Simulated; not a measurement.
# OsW2: one candidate of a structure search, part 3 of 4

The task: take a trial cell of OsW2 to zero force and stress.

DFT PBE, scalar-relativistic, plane waves, PAW. Earlier steps stand in the parts before.

## 5. Relaxation on the finer mesh

The end of the coarse run is made exact in the group found at a tolerance of 0.06 Å and reduced to its primitive cell.

input.yaml reads:

```yaml
crystal:
  lattice:
    - [2.7810202718, 0.0, 0.0]
    - [-1.3905101359, 2.4084342038, 0.0]
    - [0.0, 0.0, 7.0343177951]
  atoms:
    - { symbol: Os, position: [0.0, 0.0, 0.0] }
    - { symbol: W, position: [0.6666666667, 0.3333333333, 0.6761842576] }
    - { symbol: W, position: [0.3333333333, 0.6666666667, 0.3238157424] }
basis:
  ecutwfc: 420
kpoints:
  mp_grid: { grid: [18, 18, 8] }
hamiltonian:
  xc: pbe
scf:
  occupations: { method: gaussian, width: 0.1 }
output:
  forces: true
  stress: true
  eigenvalues: true
relax:
  adjacent_minimum: "off"
  f_tol: 0.01
  max_steps: 80
  cell: { stress_tol: 0.05 }
```

On the command line:

```console
> dft run input.yaml --threads 1 --pin off --max-ram 2560MiB --backend cpu --events-out ev --progress --plain --runs-dir out
```

Log:

```text
Warning: RAYON_NUM_THREADS=1 ignored (pool sized by the plan → 1); use --threads N
Engine: dft, x86_64-unknown-linux-gnu
Pseudopotentials: kind: paw
Pseudopotential: Os, paw, valence charge 16, recommended cutoff 420 eV (normal), Os.paw
Pseudopotential: W, paw, valence charge 14, recommended cutoff 420 eV (normal), W.paw
Functional definition: PBE
  parameter kappa = 0.804
  parameter beta = 0.06672455060314922
  exchange = pbe_x(kappa = kappa, mu = beta*pi^2/3)
  correlation = pbe_c(beta = beta)
Crystal: 3 atoms, lattice volume = 47.115 Å³
Basis set: ecut = 420 eV, 923 PW (Γ), exchange–correlation on 40×40×96 points (8 copies of the dense FFT grid, shifted against one another)
Bands: 27, of which v1, the nominal top of the filled ones, is band 22 counted from 1 (21 counted from 0)
Symmetry: 12 space group operations
Space group: P-3m1 (ITA 164), of the structure as read, at distance tolerance 3.6e-5 Å
k-points: 266 of 2592
Non-local potential: Os, projectors of the file, l = 0: 3, l = 1: 2, l = 2: 2, l = 3: 1
Non-local potential: W, projectors of the file, l = 0: 3, l = 1: 2, l = 2: 2, l = 3: 1
PAW form: soft (Blöchl's): semilocal exchange-correlation on the pseudo side does not see the compensation charge
PAW one-centre angular grid: Os, 590 points (default); XC on 64 Gauss nodes
PAW one-centre angular grid: W, 590 points (default); XC on 64 Gauss nodes
Initial density: superposition of atomic densities (neutral atoms: chi_scale 0, normalization atom), corrected by the library's trained network
Initial wavefunctions: pseudopotential atomic-orbital guess
Functional: x = pbe(κ = 0.804, μ = 0.2195149727645171), c = pbe(β = 0.06672455060314922)
SCF iter   1: F=—  HF=-32153.554974 eV  |F-HF|=—  |Δ(HF+E_count)|=         —  Δρ=1.10e-2  dr2=2.59e-1  ethr=1.77e-3  ⟨swp⟩=4.9  Hψ=25386  notcnv=0
preconditioner: auto → Kerker (q_TF=auto, 2.697 Å⁻¹)  [metal: Δε(μ)=0.026 eV  Ē_g=5.331 eV  σ=0.100 eV  W_gap=0.14  n_scr=12 (ndim 8)  ℏωp=24.2 eV  f_vac=0.000  D(μ)=1.41/eV (n_scr^D=4)]
SCF iter   2: F=—  HF=-32153.543843 eV  |F-HF|=—  |Δ(HF+E_count)|=   1.11e-2  Δρ=6.34e-3  dr2=9.95e-2  ethr=5.90e-4  ⟨swp⟩=1.0  Hψ=9310  notcnv=0
SCF iter   3: F=—  HF=-32153.535844 eV  |F-HF|=—  |Δ(HF+E_count)|=   8.00e-3  Δρ=9.00e-4  dr2=1.27e-3  ethr=2.26e-4  ⟨swp⟩=1.3  Hψ=7146  notcnv=0
SCF iter   4: F=—  HF=-32153.535596 eV  |F-HF|=—  |Δ(HF+E_count)|=   2.48e-4  Δρ=2.02e-4  dr2=7.82e-5  ethr=2.88e-6  ⟨swp⟩=2.0  Hψ=9645  notcnv=0
SCF iter   5: F=—  HF=-32153.535598 eV  |F-HF|=—  |Δ(HF+E_count)|=   1.77e-6  Δρ=5.37e-5  dr2=2.53e-6  ethr=1.78e-7  ⟨swp⟩=2.1  Hψ=9127  notcnv=0
SCF iter   6: F=-32153.535598 eV  HF=-32153.535598 eV  |F-HF|=1.31e-8  |Δ(HF+E_count)|=   1.48e-7  Δρ=9.38e-6  dr2=3.99e-8  ethr=2.27e-10  ⟨swp⟩=6.4  Hψ=30687  notcnv=0
SCF 1 converged in 6 iterations: F = -32153.535598 eV  dr2 = 3.99e-8
relax step   1: F+E_penalty+E_count = -32153.53559768 eV  Δ(F+E_penalty+E_count) = +0.000e0 eV  max|allowed force component| = 2.700e-1 eV/Å  Δτ_max = 0.0000 Å  P = -0.861 GPa  Ω = 47.115 Å³  (6 SCF iters, dr2 threshold 1.00e-7 eV, accepted)
Crystal: 3 atoms, lattice volume = 46.685 Å³
Initial density: handed on by an earlier stage of this run
Initial wavefunctions: those handed on with the density
iter 1 solved again at ethr=2.81e-5 eV; its pass at ethr=3.10e-3 eV (dr2=1.24e-2 eV) is discarded
SCF iter   1: F=—  HF=-32153.487980 eV  |F-HF|=—  |Δ(HF+E_count)|=         —  Δρ=5.61e-3  dr2=1.32e-2  ethr=2.81e-5  ⟨swp⟩=1.8  Hψ=37317  notcnv=0
preconditioner: auto → Kerker (q_TF=auto, 2.701 Å⁻¹)  [metal: Δε(μ)=0.006 eV  Ē_g=5.400 eV  σ=0.100 eV  W_gap=0.03  n_scr=10 (ndim 8)  ℏωp=24.3 eV  f_vac=0.000  D(μ)=2.42/eV (n_scr^D=24)]
SCF iter   2: F=—  HF=-32153.485552 eV  |F-HF|=—  |Δ(HF+E_count)|=   2.43e-3  Δρ=3.30e-3  dr2=5.39e-3  ethr=2.81e-5  ⟨swp⟩=1.0  Hψ=7182  notcnv=0
SCF iter   3: F=—  HF=-32153.484049 eV  |F-HF|=—  |Δ(HF+E_count)|=   1.50e-3  Δρ=4.13e-4  dr2=1.13e-4  ethr=1.23e-5  ⟨swp⟩=2.0  Hψ=9562  notcnv=0
SCF iter   4: F=—  HF=-32153.484037 eV  |F-HF|=—  |Δ(HF+E_count)|=   1.24e-5  Δρ=5.43e-5  dr2=2.86e-6  ethr=2.58e-7  ⟨swp⟩=2.3  Hψ=10027  notcnv=0
iter 5 did not close the SCF: its close was put off for the readings that it lacked (scf_convergence_deferred on its scf_iter line)
SCF iter   5: F=-32153.484036 eV  HF=-32153.484036 eV  |F-HF|=7.82e-8  |Δ(HF+E_count)|=   3.47e-7  Δρ=1.42e-5  dr2=1.36e-7  ethr=6.49e-9  ⟨swp⟩=2.0  Hψ=9579  notcnv=0
SCF iter   6: F=-32153.484036 eV  HF=-32153.484036 eV  |F-HF|=1.40e-9  |Δ(HF+E_count)|=   1.59e-8  Δρ=3.10e-6  dr2=3.90e-9  ethr=3.08e-10  ⟨swp⟩=2.8  Hψ=25140  notcnv=0
SCF 2 converged in 6 iterations: F = -32153.484036 eV  dr2 = 3.90e-9
relax step   2: F+E_penalty+E_count = -32153.48403621 eV  Δ(F+E_penalty+E_count) = +5.156e-2 eV  max|allowed force component| = 9.187e-1 eV/Å  Δτ_max = 0.0348 Å  P = +3.405 GPa  Ω = 46.685 Å³  energy of the carried Pulay correction = +1.935e-4 eV  (6 SCF iters, dr2 threshold 3.00e-7 eV, rejected (line search))
Crystal: 3 atoms, lattice volume = 47.022 Å³
iter 1 solved again at ethr=2.94e-5 eV; its pass at ethr=3.10e-3 eV (dr2=1.29e-2 eV) is discarded
SCF iter   1: F=—  HF=-32153.547731 eV  |F-HF|=—  |Δ(HF+E_count)|=         —  Δρ=4.21e-3  dr2=1.30e-2  ethr=2.94e-5  ⟨swp⟩=1.0  Hψ=38550  notcnv=0
preconditioner: auto → Kerker (q_TF=auto, 2.698 Å⁻¹)  [metal: Δε(μ)=0.003 eV  Ē_g=5.326 eV  σ=0.100 eV  W_gap=0.02  n_scr=10 (ndim 8)  ℏωp=24.2 eV  f_vac=0.000  D(μ)=1.49/eV (n_scr^D=4)]
SCF iter   2: F=—  HF=-32153.546366 eV  |F-HF|=—  |Δ(HF+E_count)|=   1.37e-3  Δρ=2.47e-3  dr2=5.20e-3  ethr=2.94e-5  ⟨swp⟩=1.0  Hψ=7182  notcnv=0
SCF iter   3: F=—  HF=-32153.545457 eV  |F-HF|=—  |Δ(HF+E_count)|=   9.09e-4  Δρ=3.08e-4  dr2=7.92e-5  ethr=1.18e-5  ⟨swp⟩=2.0  Hψ=9115  notcnv=0
SCF iter   4: F=—  HF=-32153.545453 eV  |F-HF|=—  |Δ(HF+E_count)|=   3.56e-6  Δρ=5.38e-5  dr2=2.02e-6  ethr=1.80e-7  ⟨swp⟩=2.0  Hψ=9762  notcnv=0
SCF iter   5: F=—  HF=-32153.545454 eV  |F-HF|=—  |Δ(HF+E_count)|=   3.77e-7  Δρ=1.37e-5  dr2=1.80e-7  ethr=4.58e-9  ⟨swp⟩=2.4  Hψ=10353  notcnv=0
SCF iter   6: F=—  HF=-32153.545454 eV  |F-HF|=—  |Δ(HF+E_count)|=   2.56e-8  Δρ=2.45e-6  dr2=2.58e-9  ethr=4.08e-10  ⟨swp⟩=2.3  Hψ=9253  notcnv=0
SCF iter   7: F=—  HF=-32153.545454 eV  |F-HF|=—  |Δ(HF+E_count)|=  1.16e-10  Δρ=3.55e-7  dr2=7.85e-11  ethr=5.86e-12  ⟨swp⟩=2.2  Hψ=10293  notcnv=0
SCF iter   8: F=-32153.545454 eV  HF=-32153.545454 eV  |F-HF|=7.28e-12  |Δ(HF+E_count)|=  7.28e-12  Δρ=6.25e-8  dr2=1.72e-12  ethr=1.00e-12  ⟨swp⟩=6.2  Hψ=30801  notcnv=0
SCF 3 converged in 8 iterations: F = -32153.545454 eV  dr2 = 1.72e-12
relax step   3: F+E_penalty+E_count = -32153.54545356 eV  Δ(F+E_penalty+E_count) = -9.856e-3 eV  max|allowed force component| = 6.379e-2 eV/Å  Δτ_max = 0.0049 Å  P = -0.196 GPa  Ω = 47.022 Å³  energy of the carried Pulay correction = +4.163e-5 eV  (8 SCF iters, accepted)
Crystal: 3 atoms, lattice volume = 47.024 Å³
iter 1 solved again at ethr=1.96e-6 eV; its pass at ethr=3.10e-3 eV (dr2=8.61e-4 eV) is discarded
SCF iter   1: F=—  HF=-32153.545940 eV  |F-HF|=—  |Δ(HF+E_count)|=         —  Δρ=7.36e-4  dr2=8.78e-4  ethr=1.96e-6  ⟨swp⟩=2.2  Hψ=33008  notcnv=0
preconditioner: auto → Kerker (q_TF=auto, 2.698 Å⁻¹)  [metal: Δε(μ)=0.014 eV  Ē_g=5.333 eV  σ=0.100 eV  W_gap=0.08  n_scr=10 (ndim 8)  ℏωp=24.2 eV  f_vac=0.000  D(μ)=1.47/eV (n_scr^D=4)]
SCF iter   2: F=—  HF=-32153.545883 eV  |F-HF|=—  |Δ(HF+E_count)|=   5.70e-5  Δρ=4.05e-4  dr2=3.21e-4  ethr=1.96e-6  ⟨swp⟩=1.0  Hψ=7182  notcnv=0
SCF iter   3: F=—  HF=-32153.545846 eV  |F-HF|=—  |Δ(HF+E_count)|=   3.75e-5  Δρ=5.95e-5  dr2=1.09e-5  ethr=7.30e-7  ⟨swp⟩=1.3  Hψ=7270  notcnv=0
SCF iter   4: F=—  HF=-32153.545856 eV  |F-HF|=—  |Δ(HF+E_count)|=   9.98e-6  Δρ=2.03e-5  dr2=5.71e-7  ethr=2.48e-8  ⟨swp⟩=1.4  Hψ=7337  notcnv=0
iter 5 did not close the SCF: its close was put off for the readings that it lacked (scf_convergence_deferred on its scf_iter line)
SCF iter   5: F=-32153.545856 eV  HF=-32153.545856 eV  |F-HF|=5.66e-8  |Δ(HF+E_count)|=   1.13e-7  Δρ=6.98e-6  dr2=6.81e-8  ethr=1.30e-9  ⟨swp⟩=2.0  Hψ=9866  notcnv=0
SCF iter   6: F=-32153.545856 eV  HF=-32153.545856 eV  |F-HF|=1.96e-10  |Δ(HF+E_count)|=   9.44e-9  Δρ=1.30e-6  dr2=6.45e-10  ethr=1.55e-10  ⟨swp⟩=2.1  Hψ=22114  notcnv=0
SCF 4 converged in 6 iterations: F = -32153.545856 eV  dr2 = 6.45e-10
relax step   4: F+E_penalty+E_count = -32153.54585577 eV  Δ(F+E_penalty+E_count) = -4.022e-4 eV  max|allowed force component| = 2.093e-2 eV/Å  Δτ_max = 0.0038 Å  P = -0.121 GPa  Ω = 47.024 Å³  energy of the carried Pulay correction = +4.086e-5 eV  (6 SCF iters, dr2 threshold 3.00e-7 eV, accepted)
Crystal: 3 atoms, lattice volume = 46.977 Å³
iter 1 solved again at ethr=1.13e-7 eV; its pass at ethr=3.10e-3 eV (dr2=4.98e-5 eV) is discarded
SCF iter   1: F=—  HF=-32153.545883 eV  |F-HF|=—  |Δ(HF+E_count)|=         —  Δρ=1.80e-4  dr2=4.86e-5  ethr=1.13e-7  ⟨swp⟩=2.6  Hψ=32818  notcnv=0
preconditioner: auto → Kerker (q_TF=auto, 2.699 Å⁻¹)  [metal: Δε(μ)=0.010 eV  Ē_g=5.337 eV  σ=0.100 eV  W_gap=0.06  n_scr=10 (ndim 8)  ℏωp=24.2 eV  f_vac=0.000  D(μ)=1.48/eV (n_scr^D=4)]
SCF iter   2: F=—  HF=-32153.545891 eV  |F-HF|=—  |Δ(HF+E_count)|=   8.16e-6  Δρ=9.79e-5  dr2=1.73e-5  ethr=1.10e-7  ⟨swp⟩=1.0  Hψ=7182  notcnv=0
SCF iter   3: F=—  HF=-32153.545890 eV  |F-HF|=—  |Δ(HF+E_count)|=   1.63e-6  Δρ=1.35e-5  dr2=4.80e-7  ethr=3.93e-8  ⟨swp⟩=1.3  Hψ=7302  notcnv=0
iter 4 did not close the SCF: its close was put off for the readings that it lacked (scf_convergence_deferred on its scf_iter line)
SCF iter   4: F=-32153.545890 eV  HF=-32153.545890 eV  |F-HF|=1.17e-8  |Δ(HF+E_count)|=   9.77e-8  Δρ=3.78e-6  dr2=1.49e-8  ethr=1.09e-9  ⟨swp⟩=2.0  Hψ=8598  notcnv=0
iter 5 did not close the SCF: its close was put off for the readings that it lacked (scf_convergence_deferred on its scf_iter line)
SCF iter   5: F=-32153.545890 eV  HF=-32153.545890 eV  |F-HF|=3.24e-10  |Δ(HF+E_count)|=   2.79e-9  Δρ=8.97e-7  dr2=5.41e-10  ethr=3.39e-11  ⟨swp⟩=2.0  Hψ=9826  notcnv=0
SCF iter   6: F=-32153.545890 eV  HF=-32153.545890 eV  |F-HF|=2.55e-11  |Δ(HF+E_count)|=  5.09e-11  Δρ=1.75e-7  dr2=3.40e-11  ethr=1.23e-12  ⟨swp⟩=1.7  Hψ=18034  notcnv=0
SCF 5 converged in 6 iterations: F = -32153.545890 eV  dr2 = 3.40e-11
relax step   5: F+E_penalty+E_count = -32153.54588952 eV  Δ(F+E_penalty+E_count) = -3.375e-5 eV  max|allowed force component| = 3.122e-3 eV/Å  Δτ_max = 0.0011 Å  P = +0.170 GPa  Ω = 46.977 Å³  energy of the carried Pulay correction = +6.188e-5 eV  (6 SCF iters, dr2 threshold 5.22e-8 eV, accepted)
Crystal: 3 atoms, lattice volume = 47.003 Å³
iter 1 solved again at ethr=4.94e-9 eV; its pass at ethr=3.10e-3 eV (dr2=2.17e-6 eV) is discarded
SCF iter   1: F=—  HF=-32153.545882 eV  |F-HF|=—  |Δ(HF+E_count)|=         —  Δρ=4.04e-5  dr2=1.99e-6  ethr=4.94e-9  ⟨swp⟩=2.1  Hψ=33895  notcnv=0
preconditioner: auto → Kerker (q_TF=auto, 2.698 Å⁻¹)  [metal: Δε(μ)=0.010 eV  Ē_g=5.334 eV  σ=0.100 eV  W_gap=0.06  n_scr=10 (ndim 8)  ℏωp=24.2 eV  f_vac=0.000  D(μ)=1.48/eV (n_scr^D=4)]
SCF iter   2: F=—  HF=-32153.545892 eV  |F-HF|=—  |Δ(HF+E_count)|=   1.08e-5  Δρ=2.15e-5  dr2=6.21e-7  ethr=4.53e-9  ⟨swp⟩=1.0  Hψ=7183  notcnv=0
iter 3 did not close the SCF: its close was put off for the readings that it lacked (scf_convergence_deferred on its scf_iter line)
SCF iter   3: F=-32153.545892 eV  HF=-32153.545892 eV  |F-HF|=1.41e-8  |Δ(HF+E_count)|=   4.51e-8  Δρ=2.89e-6  dr2=1.60e-8  ethr=1.41e-9  ⟨swp⟩=1.2  Hψ=7247  notcnv=0
iter 4 did not close the SCF: its close was put off for the readings that it lacked (scf_convergence_deferred on its scf_iter line)
SCF iter   4: F=-32153.545892 eV  HF=-32153.545892 eV  |F-HF|=5.28e-10  |Δ(HF+E_count)|=   2.75e-9  Δρ=6.63e-7  dr2=6.28e-10  ethr=3.64e-11  ⟨swp⟩=1.3  Hψ=7281  notcnv=0
iter 5 did not close the SCF: its close was put off for the readings that it lacked (scf_convergence_deferred on its scf_iter line)
SCF iter   5: F=-32153.545892 eV  HF=-32153.545892 eV  |F-HF|=3.64e-12  |Δ(HF+E_count)|=  1.31e-10  Δρ=2.16e-7  dr2=2.34e-11  ethr=1.43e-12  ⟨swp⟩=2.0  Hψ=9660  notcnv=0
SCF iter   6: F=-32153.545892 eV  HF=-32153.545892 eV  |F-HF|=1.09e-11  |Δ(HF+E_count)|=  7.28e-12  Δρ=4.84e-8  dr2=1.78e-12  ethr=1.00e-12  ⟨swp⟩=1.0  Hψ=15473  notcnv=0
SCF 6 converged in 6 iterations: F = -32153.545892 eV  dr2 = 1.78e-12
relax step   6: F+E_penalty+E_count = -32153.54589235 eV  Δ(F+E_penalty+E_count) = -2.829e-6 eV  max|allowed force component| = 3.958e-5 eV/Å  Δτ_max = 0.0002 Å  P = -0.001 GPa  Ω = 47.003 Å³  energy of the carried Pulay correction = +5.031e-5 eV  (6 SCF iters, dr2 threshold 8.44e-8 eV, accepted)
Initial wavefunctions: pseudopotential atomic-orbital guess (no wavefunctions were taken with the density)
iter 1 solved again at ethr=2.81e-8 eV; its pass at ethr=3.10e-3 eV (dr2=1.24e-5 eV) is discarded
SCF iter   1: F=—  HF=-32153.545825 eV  |F-HF|=—  |Δ(HF+E_count)|=         —  Δρ=9.57e-5  dr2=1.20e-7  ethr=2.81e-8  ⟨swp⟩=4.3  Hψ=46027  notcnv=0
SCF iter   2: F=—  HF=-32153.545841 eV  |F-HF|=—  |Δ(HF+E_count)|=   1.61e-5  Δρ=4.88e-5  dr2=3.13e-8  ethr=2.72e-10  ⟨swp⟩=2.0  Hψ=10280  notcnv=0
SCF iter   3: F=—  HF=-32153.545843 eV  |F-HF|=—  |Δ(HF+E_count)|=   1.71e-6  Δρ=7.20e-7  dr2=8.21e-11  ethr=7.12e-11  ⟨swp⟩=1.0  Hψ=7182  notcnv=0
iter 4 did not close the SCF: its close was put off for the readings that it lacked (scf_convergence_deferred on its scf_iter line)
SCF iter   4: F=-32153.545843 eV  HF=-32153.545843 eV  |F-HF|=3.64e-12  |Δ(HF+E_count)|=  3.27e-11  Δρ=2.23e-7  dr2=8.81e-12  ethr=1.00e-12  ⟨swp⟩=2.2  Hψ=9337  notcnv=0
iter 5 did not close the SCF: its close was put off for the readings that it lacked (scf_convergence_deferred on its scf_iter line)
SCF iter   5: F=-32153.545843 eV  HF=-32153.545843 eV  |F-HF|=7.28e-12  |Δ(HF+E_count)|=  3.64e-12  Δρ=1.94e-8  dr2=1.74e-13  ethr=1.00e-12  ⟨swp⟩=1.0  Hψ=7182  notcnv=0
iter 6 did not close the SCF: its close was put off for the readings that it lacked (scf_convergence_deferred on its scf_iter line)
SCF iter   6: F=-32153.545843 eV  HF=-32153.545843 eV  |F-HF|=1.09e-11  |Δ(HF+E_count)|=  7.28e-12  Δρ=4.78e-9  dr2=2.84e-14  ethr=1.00e-12  ⟨swp⟩=1.0  Hψ=7182  notcnv=0
iter 7 did not close the SCF: its close was put off for the readings that it lacked (scf_convergence_deferred on its scf_iter line)
SCF iter   7: F=-32153.545843 eV  HF=-32153.545843 eV  |F-HF|=7.28e-12  |Δ(HF+E_count)|=  3.64e-12  Δρ=1.10e-9  dr2=1.17e-15  ethr=1.00e-12  ⟨swp⟩=1.0  Hψ=7182  notcnv=0
SCF iter   8: F=-32153.545843 eV  HF=-32153.545843 eV  |F-HF|=3.64e-12  |Δ(HF+E_count)|=  1.46e-11  Δρ=2.61e-10  dr2=5.16e-17  ethr=1.00e-12  ⟨swp⟩=2.7  Hψ=19075  notcnv=0
SCF 7 converged in 8 iterations: F = -32153.545843 eV  dr2 = 5.16e-17
relax step   7: F+E_penalty+E_count = -32153.54584286 eV  Δ(F+E_penalty+E_count) = +4.949e-5 eV  max|allowed force component| = 1.119e-5 eV/Å  Δτ_max = 0.0000 Å  P = -0.000 GPa  Ω = 47.003 Å³  stress off target by 6.16e-4 GPa  SCF on the basis re-selected at this cell (its energy is not comparable with the rows above)  (8 SCF iters)
basis re-selected at this cell: Δ(F+E_penalty+E_count) = +4.949e-5 eV, ΔP = +0.000 GPa vs the last step (what re-selecting the basis moved, of the pressure what is left beyond the Pulay correction that the steps carried, after the strain that the cell walked since its last selection, with what the two solves' SCF thresholds leave and, on support functions, any second-order correction that the steps lacked; it is no measure of the basis error at this ecutwfc). This SCF's stress stands 6.16e-4 GPa from its target on what of the cell is left free (relax.cell.stress_tol is 5.00e-2 GPa) and its largest allowed force component is 1.12e-5 eV/Å (relax.f_tol is 1.00e-2 eV/Å): within both
SCF converged after 8 iterations
Free energy (F): -32153.545843 eV
Harris-Foulkes:  -32153.545843 eV  (|F-HF|=3.64e-12)
Internal energy: -32153.538466 eV  (E = F + TS)
E sigma→0 (E₀):  -32153.542154 eV
Entropy (-TS):   -0.007377 eV (-2.459 meV/atom)
Fermi energy:    22.573070 eV
--- Per-component energies (eV) ---
  E_band       = -265.019420
  E_kinetic    = 1460.472359
  E_local      = -2181.490693  (includes V_loc(G=0)·N_el)
  E_nonlocal   = -0.797385
  E_hartree    = 838.344678
  E_xc         = -799.924494
  E_vxc        = -760.775431  (∫ρ·V_xc dr)
  E_paw        = -26136.548807  (= ΣΔE_a)
  E_vpaw       = -459.117444  (= ΣTr[D̂ρ^β])
  E_aug_tail   = -0.000183  (compensation charges beyond the density's cutoff)
  E_ewald      = -5333.593942
  E_smearing   = -0.007377  (= −TS)
  E_closure    = 0.000000  (closes the sum)
  Σ components = -32153.545843   (vs F -32153.545843, Δ=0.00e0)
--- Forces (eV/Å), atoms counted from 1 ---
  atom   1  Os    -0.00000000    -0.00000000     0.00000000
  atom   2  W      0.00000000    -0.00000000     0.00001119
  atom   3  W     -0.00000000     0.00000000    -0.00001119
  max |Σ_I F_I| component: 6.94e-18 eV/Å
--- Stress (GPa, compression-positive) ---
       -0.000141       0.000000       0.000000
        0.000000      -0.000141      -0.000000
        0.000000      -0.000000      -0.000616
  P = ⅓ Tr σ = -0.0003 GPa (-0.003 kbar)
--- Band table (eV; the first three rows and the last of 266) ---
  k-point 0: bands = ["-63.4697", "-51.1779", "-51.1440", "-22.8662", "-22.6352", "-22.6352", "-15.7467", "-15.2722", "-14.8612", "-14.8612", "-14.8146", "-14.8146", "12.9914", "15.7921", "16.2018", "20.2415", "20.2415", "20.3234", "21.0501", "21.2473", "21.4226", "21.4226", "22.1201", "22.1201", "23.8209", "23.8209", "25.6670"]
  k-point 1: bands = ["-63.4697", "-51.1780", "-51.1440", "-22.8663", "-22.6352", "-22.6352", "-15.7419", "-15.2770", "-14.8611", "-14.8611", "-14.8147", "-14.8147", "13.0638", "15.6262", "16.2250", "20.2280", "20.2412", "20.2412", "20.9835", "21.4305", "21.4305", "21.5501", "22.1504", "22.1504", "23.7589", "23.7589", "25.4543"]
  k-point 2: bands = ["-63.4697", "-51.1781", "-51.1438", "-22.8665", "-22.6352", "-22.6352", "-15.7301", "-15.2892", "-14.8608", "-14.8608", "-14.8151", "-14.8151", "13.2733", "15.2345", "16.2444", "20.1566", "20.2399", "20.2399", "20.8433", "21.4544", "21.4544", "22.1062", "22.2253", "22.2253", "23.6047", "23.6047", "25.2099"]
  k-point 265: bands = ["-63.4199", "-51.0548", "-51.0548", "-23.0638", "-23.0638", "-22.7595", "-15.6415", "-15.6345", "-15.6345", "-15.5422", "-15.2931", "-15.2931", "18.3301", "18.3301", "18.4732", "18.7048", "18.7048", "19.4121", "20.4528", "20.4528", "20.9117", "23.0756", "23.0756", "23.3577", "25.2942", "26.7656", "26.7656"]
--- Relaxed structure (6 steps of the walk, 5 accepted, 1 SCFs on fresh bases) ---
  F+E_penalty+E_count = -32153.54584286 eV   max|allowed force component| = 1.119e-5 eV/Å   (the final SCF, on the basis selected at the relaxed cell)
  cell:  # Å, volume = 47.0031 Å³
    - [2.7901972315937167, 1.581805405182056e-33, 7.90902702591028e-34]
    - [-1.3950986157968583, 2.416381684129172, -1.1354520669145094e-32]
    - [2.000510751922341e-33, -5.001276879805854e-32, 6.971489884936807]
  atoms:
    - { symbol: Os, position: [2.9453322820856476e-34, 1.413289049396054e-34, 1.2844199490588124e-21] }
    - { symbol: W, position: [0.6666666666666665, 0.33333333333333326, 0.6772818252687947] }
    - { symbol: W, position: [0.33333333333333326, 0.6666666666666665, 0.32271817473120523] }
```

Run time: 4.1 min. Hardware: 1 thread of Intel Xeon at 2.50GHz (Skylake/Cascade Lake), shared host; peak memory 0.57 GiB.

Step by step:

```
step  energy from step 1 (eV/cell)  largest force component (eV/Å)  pressure (GPa)  volume (Å³)
   1                        0.0000                          0.2700           -0.86        47.12
   2                        0.0516                          0.9187            3.40        46.69
   3                       -0.0099                          0.0638           -0.20        47.02
   4                       -0.0103                          0.0209           -0.12        47.02
   5                       -0.0103                          0.0031            0.17        46.98
   6                       -0.0103                          0.0000            0.00        47.00
   7                       -0.0102                          0.0000            0.00        47.00
```

Step 1 is the start. Step 7 repeats the geometry before it on a plane-wave basis chosen anew for that cell, so its energy need not be comparable with the rows above. Step 2 was tried and not accepted.

|  | before | after | change |
| --- | --- | --- | --- |
| a (Å) | 2.781 | 2.790 | +0.3 % |
| b (Å) | 2.781 | 2.790 | +0.3 % |
| c (Å) | 7.034 | 6.971 | -0.9 % |
| volume (Å³/atom) | 15.71 | 15.67 | -0.2 % |
| shortest distance (Å) | 2.781 | 2.767 | -0.5 % |
| space group (0.01 Å) | P-3m1 | P-3m1 | same |

Forces and stress were held to the start's 12 operations: a distortion of lower symmetry was not tested.

(Part 3 of 4 ends here.)
